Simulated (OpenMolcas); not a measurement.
# One shape, several levels: CH2BFS (SMILES FB1CS1)

We compute a comparison of 6 runs (HF/STO-3G, HF/def2-SVP, B3LYP/6-31G*, PBE0/def2-SVP, TPSSh/cc-pVDZ, PBE0/def2-TZVP) of CH2BFS. 

Program for the calculation: OpenMolcas 26.06.

1 further run of the same task is left out (set aside as unsound or not needed).

### Step 1. The molecule

CH2BFS: 6 atoms, total charge 0, spin state singlet. SMILES: `FB1CS1`. The shape is that of a GFN2-xTB optimisation.

Bond lengths: F1–B2 1.308 Å, B2–C3 1.532 Å, B2–S4 1.738 Å, C3–S4 1.878 Å, C3–H5 1.082 Å, C3–H6 1.082 Å. Angles: F1–B2–C3 147.7°, F1–B2–S4 142.5°, C3–B2–S4 69.8°, B2–C3–S4 60.3°, B2–S4–C3 50.0°, B2–C3–H5 122.7°, B2–C3–H6 122.7°, S4–C3–H5 112.7°, S4–C3–H6 112.7°, H5–C3–H6 112.3°.

### Step 2. Energy and gradient at HF/STO-3G (run 1)

Input file geom.xyz:

```xyz
6

F     -0.311210    -2.095970     0.296400
B     -0.325700    -0.820760     0.006720
C      0.383830     0.534770     0.088580
S     -1.276980     0.403330    -0.778670
H      1.184490     0.816770    -0.582770
H      0.345570     1.161860     0.969730
```

Input file test.inp:

```
* CH2BFS Hartree-Fock
>>> EXPORT MOLCAS_PRINT=2
&GATEWAY
BASLIB
$CurrDir
COORD
geom.xyz
BASIS
STO-3G
GROUP
NoSym
&SEWARD
&SCF
THRESHOLDS
1e-10 1e-07 1e-07 1e-05
PRORBITALS
1 1
&ALASKA
```

The basis set STO-3G is read from a file made from the Basis Set Exchange's data (not shown).

Run with:

```console
export MOLCAS_MEM=1860
pymolcas test.inp > test.log
```

The log of the run:

```text
--- Start Module: gateway ---
[...]
--- Stop Module: gateway /rc=_RC_ALL_IS_WELL_ ---
[...]
      Basis functions           26
[...]
--- Start Module: scf ---
[...]
       Convergence after  12 Iterations
[...]
::    Total SCF energy                               -554.1958087215
[...]
      Total spin, S                                     0.0000000000
[...]
      Total electronic charge=   38.000000
      Total            charge=   -0.000000
[...]
      Dipole Moment (debye):
      Origin of the operator (angstrom)=   -0.5813   -0.3625   -0.2334
                   X=  4.2430E-01               Y= -6.2195E-02               Z=  2.4431E-01           Total=  4.9354E-01
      Quadrupole Moment (debye*angstrom):
[...]
--- Stop Module: scf /rc=_RC_ALL_IS_WELL_ ---
--- Start Module: alaska ---
[...]
 *              Molecular gradients               *
 **************************************************
  Irreducible representation: a
 ------------------------------------------------------------------------------------------
                              X                       Y                       Z
 ------------------------------------------------------------------------------------------
  F1               -3.11539195515209E-03   -1.93799760939424E-02    2.56166605916164E-03
  B2                1.09923247902484E-02    8.49952912829055E-03    4.14052183055014E-03
  C3                2.98870983948518E-02   -7.18731043477661E-03    1.77253678727718E-02
  S4               -2.90018145053139E-02    1.03928328357679E-02   -1.79452428725320E-02
  H5               -4.45704049725570E-03    3.89273467740359E-03   -3.01588161512933E-03
  H6               -4.30517622736687E-03    3.78218988725498E-03   -3.46643127479318E-03
 ------------------------------------------------------------------------------------------
--- Stop Module: alaska /rc=_RC_ALL_IS_WELL_ ---
[...]
```

Run time: 1.3 s. Hardware: 1 thread of AMD EPYC 9R45 (Zen 5), shared host; peak memory 0.37 GiB.

### Step 3. Energy and forces at HF/def2-SVP (run 2)

Input file struct.xyz:

```xyz
6

F     -0.311210    -2.095970     0.296400
B     -0.325700    -0.820760     0.006720
C      0.383830     0.534770     0.088580
S     -1.276980     0.403330    -0.778670
H      1.184490     0.816770    -0.582770
H      0.345570     1.161860     0.969730
```

Input file calc.inp:

```
>>> EXPORT MOLCAS_PRINT=2

&GATEWAY
 BasLib=$CurrDir
 Coord=struct.xyz
 Basis=def2-SVP
 Group=NoSym

&SEWARD

&SCF
 Thresholds=1e-10 1e-07 1e-07 1e-05
 PrOrbitals=1

&ALASKA
```

The basis set def2-SVP is read from a file made from the Basis Set Exchange's data (not shown).

Run with:

```console
export MOLCAS_MEM=1860
pymolcas calc.inp > calc.log
```

The log of the run:

```text
--- Start Module: gateway ---
[...]
--- Stop Module: gateway /rc=_RC_ALL_IS_WELL_ ---
[...]
      Basis functions           70
[...]
--- Start Module: scf ---
[...]
       Convergence after  14 Iterations
[...]
::    Total SCF energy                               -560.4789822009
[...]
      Total spin, S                                     0.0000000000
[...]
      Total electronic charge=   38.000000
      Total            charge=   -0.000000
[...]
      Dipole Moment (debye):
      Origin of the operator (angstrom)=   -0.5813   -0.3625   -0.2334
                   X=  1.2501E+00               Y=  7.2556E-01               Z=  5.1571E-01           Total=  1.5347E+00
      Quadrupole Moment (debye*angstrom):
[...]
--- Stop Module: scf /rc=_RC_ALL_IS_WELL_ ---
[...]
--- Start Module: alaska ---
[...]
 *              Molecular gradients               *
 **************************************************
  Irreducible representation: a
 ------------------------------------------------------------------------------------------
                              X                       Y                       Z
 ------------------------------------------------------------------------------------------
  F1               -2.12989200809632E-03   -8.81542134619551E-03    7.59210312730296E-04
  B2               -9.87784280549242E-04    7.48503167733539E-03   -2.10827922613044E-03
  C3               -3.25244072981601E-03   -1.75151452147349E-03   -1.38314929579053E-03
  S4                1.02406897279934E-02   -8.95434575070908E-04    5.73735320610425E-03
  H5               -3.19425253320071E-03    2.52715494314937E-03    8.95175556260064E-04
  H6               -6.76320176325074E-04    1.45018382230466E-03   -3.90031055317985E-03
 ------------------------------------------------------------------------------------------
--- Stop Module: alaska /rc=_RC_ALL_IS_WELL_ ---
[...]
```

Wall time 3.3 s (1 thread of AMD EPYC 9R45 (Zen 5), shared host); peak memory 0.42 GiB.

Runs 3 to 4 aren't shown in full; the table further down has their settings and results.

### Step 4. Energy and gradient at TPSSh/cc-pVDZ (run 5)

Input file coord.xyz:

```xyz
6

F     -0.311210    -2.095970     0.296400
B     -0.325700    -0.820760     0.006720
C      0.383830     0.534770     0.088580
S     -1.276980     0.403330    -0.778670
H      1.184490     0.816770    -0.582770
H      0.345570     1.161860     0.969730
```

Input file job.input:

```
&GATEWAY
BasLib=$CurrDir
Coord=coord.xyz
Basis=cc-pVDZ
Group=NoSym
&SEWARD
GridInput
Grid=UltraFine
End of Grid
&SCF
KSDFT=HYB_MGGA_XC_TPSSH
Thresholds=1e-10 1e-07 1e-07 1e-05
PrOrbitals=1
&ALASKA
```

The basis set cc-pVDZ is read from a file made from the Basis Set Exchange's data (not shown).

Run with:

```console
export MOLCAS_MEM=1860
pymolcas job.input > job.log
```

The log of the run:

```text
--- Start Module: gateway ---
[...]
--- Stop Module: gateway /rc=_RC_ALL_IS_WELL_ ---
[...]
      Basis functions           70
[...]
--- Start Module: scf ---
[...]
       Convergence after  15 Iterations
[...]
::    Total KS-DFT energy                            -562.2734251751
[...]
      Total spin, S                                     0.0000000000
[...]
      Total electronic charge=   38.000000
      Total            charge=   -0.000000
[...]
      Dipole Moment (debye):
      Origin of the operator (angstrom)=   -0.5813   -0.3625   -0.2334
                   X=  1.0190E+00               Y=  5.7589E-01               Z=  4.2348E-01           Total=  1.2447E+00
      Quadrupole Moment (debye*angstrom):
[...]
--- Stop Module: scf /rc=_RC_ALL_IS_WELL_ ---
[...]
--- Start Module: alaska ---
[...]
 *              Molecular gradients               *
 **************************************************
  Irreducible representation: a
 ------------------------------------------------------------------------------------------
                              X                       Y                       Z
 ------------------------------------------------------------------------------------------
  F1               -1.52277997481454E-03    1.60276981164991E-02   -4.40202667320833E-03
  B2               -4.72420981424415E-03   -1.05594387407892E-02   -1.49168209922390E-04
  C3               -5.84777425799565E-03    4.70001164896594E-03   -4.21402155349382E-03
  S4                2.00227157445028E-02   -5.72106304754527E-03    1.20891522477820E-02
  H5               -8.30990792064146E-03   -4.17000701481873E-04    6.44417653426066E-03
  H6                3.81956223251545E-04   -4.03020727566972E-03   -9.76811234539010E-03
 ------------------------------------------------------------------------------------------
--- Stop Module: alaska /rc=_RC_ALL_IS_WELL_ ---
[...]
```

Run time: 17 s. Hardware: 1 thread of AMD EPYC 9R45 (Zen 5), shared host; peak memory 0.42 GiB.

### Step 5. Energy and gradient at PBE0/def2-TZVP (run 6)

Input file job.inp:

```
* CH2BFS Kohn-Sham DFT
&gateway
baslib=$CurrDir
coord
6
angstrom
F       -0.311210      -2.095970       0.296400
B       -0.325700      -0.820760       0.006720
C        0.383830       0.534770       0.088580
S       -1.276980       0.403330      -0.778670
H        1.184490       0.816770      -0.582770
H        0.345570       1.161860       0.969730
basis=def2-TZVP
group=NoSym
&seward
gridinput
Grid=UltraFine
End of Grid
&scf
ksdft=PBE0
thresholds=1e-10 1e-07 1e-07 1e-05
prorbitals=1 2
&alaska
```

The basis set def2-TZVP is read from a file made from the Basis Set Exchange's data (not shown).

Run with:

```console
export MOLCAS_MEM=1860
pymolcas job.inp > job.log
```

The log of the run:

```text
--- Start Module: gateway ---
[...]
--- Stop Module: gateway /rc=_RC_ALL_IS_WELL_ ---
[...]
      Basis functions          142
[...]
--- Start Module: scf ---
[...]
       Convergence after  14 Iterations
[...]
::    Total KS-DFT energy                            -562.0083083421
[...]
      Total spin, S                                     0.0000000000
[...]
      Total electronic charge=   38.000000
      Total            charge=   -0.000000
[...]
      Dipole Moment (debye):
      Origin of the operator (angstrom)=   -0.5813   -0.3625   -0.2334
                   X=  9.9026E-01               Y=  7.9625E-01               Z=  3.5921E-01           Total=  1.3205E+00
      Quadrupole Moment (debye*angstrom):
[...]
--- Stop Module: scf /rc=_RC_ALL_IS_WELL_ ---
[...]
--- Start Module: alaska ---
[...]
 *              Molecular gradients               *
 **************************************************
  Irreducible representation: a
 ------------------------------------------------------------------------------------------
                              X                       Y                       Z
 ------------------------------------------------------------------------------------------
  F1               -1.87032825821154E-03   -1.39260647599571E-03   -7.39650895605237E-04
  B2               -1.15720813478504E-03   -2.22236694225186E-03   -5.54026423542631E-05
  C3               -1.06923971225470E-04    2.19780960909421E-03   -5.60653360032859E-04
  S4                6.46170913059407E-03   -5.02857579443017E-04    3.60862042993126E-03
  H5               -3.23408235573730E-03    1.62448385985492E-03    1.84142024174694E-03
  H6               -9.31664106894881E-05    2.95537528800516E-04   -4.09433377376356E-03
 ------------------------------------------------------------------------------------------
--- Stop Module: alaska /rc=_RC_ALL_IS_WELL_ ---
[...]
```

Run time: 48 s. Hardware: 1 thread of AMD EPYC 9R45 (Zen 5), shared host; peak memory 1.1 GiB.

### Step 6. Overview of the runs

```csv
run,level,Cartesian functions,integration grid,energy (Eh),dipole moment (D),HOMO energy (eV),LUMO energy (eV),wall time
1,HF/STO-3G,no,–,-554.195809,0.49,-7.34,7.84,1.3 s
2,HF/def2-SVP,no,–,-560.478982,1.53,-10.36,3.51,3.3 s
3,B3LYP/6-31G* (Cartesian functions),yes,UltraFine,-562.238909,1.32,-7.25,-0.36,11 s
4,PBE0/def2-SVP,no,UltraFine,-561.679994,1.24,-7.61,-0.29,11 s
5,TPSSh/cc-pVDZ,no,UltraFine,-562.273425,1.24,-6.94,-0.74,17 s
6,PBE0/def2-TZVP,no,UltraFine,-562.008308,1.32,-7.69,-0.51,48 s
```

### Step 7. What came out

| quantity | value |
| --- | --- |
| run 6: total energy | -562.00831 Eh |
| run 6: dipole moment | 1.32 D |
| run 6: HOMO energy | -7.69 eV |
| run 6: LUMO energy | -0.51 eV |
| run 6: HOMO–LUMO gap | 7.18 eV |
| run 6: largest force on an atom | 0.381 eV/Å |

In words: The dipole moment (its size) runs from 0.49 D (HF/STO-3G) to 1.53 D (HF/def2-SVP). The HOMO–LUMO gap runs from 6.20 eV (TPSSh/cc-pVDZ) to 15.18 eV (HF/STO-3G). The two ends differ in method and basis. Totals of different functionals can't be ranked against each other. In run 1 the basis is minimal, so the values are rough. All runs together took 92 s, the longest 48 s.
